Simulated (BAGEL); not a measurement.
**singlet C2H3Cl2Si+, step by step**

We compute a single-point energy (singlet C2H3Cl2Si+, HF/cc-pVDZ), then the energy (doublet C2H3Cl2Si, NEVPT2(3,3)/cc-pVDZ) of C2H3Cl2Si. 

The calculation is run with BAGEL 1.2.2.

2 further runs of the same task are left out: 2 set aside as unsound or not needed.

## (1) The molecule

The species is C2H3Cl2Si+ (8 atoms), meant as a singlet with charge +1. As SMILES of the parent species, `[H]/[C]=C/[SiH](Cl)Cl`. The shape is that of a PBE0-D4/def2-TZVP optimisation. This is one conformer, not always the lowest. That shape belongs to the parent species and isn't relaxed for this state.

Bond lengths: C1–C2 1.302 Å, C2–Si3 1.849 Å, Si3–Cl4 2.046 Å, Si3–Cl5 2.046 Å, C1–H6 1.081 Å, C2–H7 1.096 Å, Si3–H8 1.473 Å. Angles: C1–C2–Si3 119.3°, C2–Si3–Cl4 109.6°, C2–Si3–Cl5 109.6°, Cl4–Si3–Cl5 108.1°, C1–C2–H7 121.6°, Si3–C2–H7 119.1°, C2–C1–H6 140.4°, C2–Si3–H8 111.7°, Cl4–Si3–H8 108.9°, Cl5–Si3–H8 108.9°.

## (2) A single-point energy at HF/cc-pVDZ (density fitting with svp-jkfit) (run 1)

The input, hf.json:

```json
{ "bagel": [

{
  "title": "molecule",
  "basis": "cc-pvdz.json",
  "df_basis": "svp-jkfit",
  "angstrom": "false",
  "geometry": [
    { "atom": "C", "xyz": [    -0.88288382,     2.92866920,     1.24594557 ] },
    { "atom": "C", "xyz": [    -0.36585476,     0.52739422,     1.39447804 ] },
    { "atom": "Si", "xyz": [     0.56993762,    -1.20151622,    -1.49491320 ] },
    { "atom": "Cl", "xyz": [    -1.91448532,    -4.09430897,    -2.13704214 ] },
    { "atom": "Cl", "xyz": [     4.08955253,    -2.72784801,    -1.01019845 ] },
    { "atom": "H", "xyz": [    -1.45981721,     4.49071682,     2.42948104 ] },
    { "atom": "H", "xyz": [    -0.47167564,    -0.49529722,     3.19174742 ] },
    { "atom": "H", "xyz": [     0.60943290,     0.46408839,    -3.72479003 ] }
  ]
},

{ "title": "hf", "charge": 1 },

{ "title": "print", "file": "orbitals.molden", "orbitals": "true" }

]}
```

The basis set cc-pVDZ is read from a file made from the Basis Set Exchange's data (not shown).

The run is started by

```sh
$ BAGEL_NUM_THREADS=1 BAGEL hf.json > hf.out
```

Log:

```text
* using 1 threads per process

  ===============================================================
  ===============================================================

  *** Geometry ***

  { "atom" : "C", "xyz" : [     -0.882884,      2.928669,      1.245946 ] },
  { "atom" : "C", "xyz" : [     -0.365855,      0.527394,      1.394478 ] },
  { "atom" : "Si", "xyz" : [      0.569938,     -1.201516,     -1.494913 ] },
  { "atom" : "Cl", "xyz" : [     -1.914485,     -4.094309,     -2.137042 ] },
  { "atom" : "Cl", "xyz" : [      4.089553,     -2.727848,     -1.010198 ] },
  { "atom" : "H", "xyz" : [     -1.459817,      4.490717,      2.429481 ] },
  { "atom" : "H", "xyz" : [     -0.471676,     -0.495297,      3.191747 ] },
  { "atom" : "H", "xyz" : [      0.609433,      0.464088,     -3.724790 ] },

  Number of auxiliary basis functions:      588

  Since a DF basis is specified, we compute 2- and 3-index integrals:
    o Being stored without compression. Storage requirement is 0.044 GB

  Number of basis functions:       97
  Number of electrons      :       63

    * METHOD: MOLECULE                             0.40

  *** RHF ***

  === Nuclear Repulsion ===
   320.2082155984

      * DIIS with orbital gradients will be used.

  === RHF iteration (cc-pvdz.json) ===
      0      -1284.97647379          0.01003062           0.16
      1      -1285.07992317          0.00600155           0.15
      2      -1285.10688193          0.00201528           0.14
      3      -1285.11161300          0.00082025           0.15
      4      -1285.11272439          0.00042656           0.15
      5      -1285.11320465          0.00018417           0.15
      6      -1285.11329550          0.00004094           0.14
      7      -1285.11329845          0.00001435           0.15
      8      -1285.11329886          0.00000521           0.15
      9      -1285.11329890          0.00000254           0.15
     10      -1285.11329891          0.00000098           0.14
     11      -1285.11329892          0.00000032           0.15
     12      -1285.11329892          0.00000013           0.15
     13      -1285.11329892          0.00000007           0.15
     14      -1285.11329892          0.00000002           0.14
     15      -1285.11329892          0.00000001           0.15
    * SCF iteration converged.

    * Permanent dipole moment:
           (    1.203804,    -3.613762,    -2.035841) a.u.

    * METHOD: HF                                   2.67

    * METHOD: PRINT                                0.03

  ===============================================================
```

Run time: 3.3 s. Hardware: 1 thread of Arm Neoverse V1, shared host; peak memory 0.17 GiB.

## (3) Doublet neutral C2H3Cl2Si: a single-point energy at NEVPT2(3,3)/cc-pVDZ (density fitting with svp-jkfit) (run 2)

The input, calc.json:

```json
{ "bagel" : [

{
  "title" : "molecule",
  "basis" : "cc-pvdz.json",
  "df_basis" : "svp-jkfit",
  "angstrom" : "false",
  "geometry" : [
    { "atom" : "C", "xyz" : [    -0.88288382,     2.92866920,     1.24594557 ] },
    { "atom" : "C", "xyz" : [    -0.36585476,     0.52739422,     1.39447804 ] },
    { "atom" : "Si", "xyz" : [     0.56993762,    -1.20151622,    -1.49491320 ] },
    { "atom" : "Cl", "xyz" : [    -1.91448532,    -4.09430897,    -2.13704214 ] },
    { "atom" : "Cl", "xyz" : [     4.08955253,    -2.72784801,    -1.01019845 ] },
    { "atom" : "H", "xyz" : [    -1.45981721,     4.49071682,     2.42948104 ] },
    { "atom" : "H", "xyz" : [    -0.47167564,    -0.49529722,     3.19174742 ] },
    { "atom" : "H", "xyz" : [     0.60943290,     0.46408839,    -3.72479003 ] }
  ]
},

{ "title" : "hf", "charge" : 1 },

{ "title" : "casscf", "nstate" : 1, "nact" : 3, "nclosed" : 30, "nspin" : 1, "active" : [22, 32, 37], "maxiter" : 200, "natocc" : "true" },

{
  "title" : "nevpt2",
  "nstate" : 1,
  "nact" : 3,
  "nclosed" : 30,
  "nspin" : 1,
  "active" : [22, 32, 37],
  "maxiter" : 200,
  "natocc" : "true",
  "ncore" : 17
},

{ "title" : "print", "file" : "orbitals.molden", "orbitals" : "true" }

]}
```

The basis set cc-pVDZ is read from a file made from the Basis Set Exchange's data (not shown).

The run is started by

```sh
$ BAGEL_NUM_THREADS=1 BAGEL calc.json > calc.out
```

Log:

```text
* using 1 threads per process

  ===============================================================
  ===============================================================

  *** Geometry ***

  { "atom" : "C", "xyz" : [     -0.882884,      2.928669,      1.245946 ] },
  { "atom" : "C", "xyz" : [     -0.365855,      0.527394,      1.394478 ] },
  { "atom" : "Si", "xyz" : [      0.569938,     -1.201516,     -1.494913 ] },
[... 4 lines of this table left out ...]
  { "atom" : "H", "xyz" : [      0.609433,      0.464088,     -3.724790 ] },

  Number of auxiliary basis functions:      588

  Since a DF basis is specified, we compute 2- and 3-index integrals:
    o Being stored without compression. Storage requirement is 0.044 GB

  Number of basis functions:       97
  Number of electrons      :       63

    * METHOD: MOLECULE                             0.41

  *** RHF ***

[... 11 lines left out ...]
    * SCF iteration converged.
[... 1 line left out ...]
    * Permanent dipole moment:
[... 28 lines left out ...]
    * Second-order optimization converged. *

     guess   0:   closed 1..                  open .1.

  === FCI iteration ===

      0  0     -1285.44831658     5.52e-02      0.00
      1  0     -1285.46378672     2.66e-03      0.00
      2  0     -1285.46382968     1.93e-04      0.00
[... 4 lines of this table left out ...]
      7  0 *   -1285.46383004     1.15e-15      0.00

     * ci vector, state   0, <S^2> = 0.7500
       2a.    -0.9955077189
       .a2    -0.0865791311

    * METHOD: CASSCF                               8.13

    * freezing 17 orbitals

  === DF-NEVPT2 calculation ===

    * 3-index integral transformation done
    * assembly done

      NEVPT2 correlation energy:   -0.5779264870      0.27

          (+0)     -0.4822327247
          (+0)'    -0.0235440493
          (+1)     -0.0097274364
          (+1)'    -0.0002982542
          (+2)     -0.0002136589
          (-1)     -0.0500950519
          (-1)'    -0.0016853635
          (-2)     -0.0101299481

      NEVPT2 total energy:       -1286.0417565262

    * METHOD: NEVPT2                               0.54

    * METHOD: PRINT                                0.03

  ===============================================================
```

It took 12 s on 1 thread of Arm Neoverse V1, shared host; peak memory 0.18 GiB.

## (4) Summary of results

| quantity | value |
| --- | --- |
| run 1, HF/cc-pVDZ: total energy | -1285.11330 Eh |
| run 1, HF/cc-pVDZ: HOMO energy | -16.65 eV |
| run 1, HF/cc-pVDZ: LUMO energy | -7.23 eV |
| run 1, HF/cc-pVDZ: HOMO–LUMO gap | 9.42 eV |
| doublet neutral C2H3Cl2Si: total energy | -1286.04176 Eh |
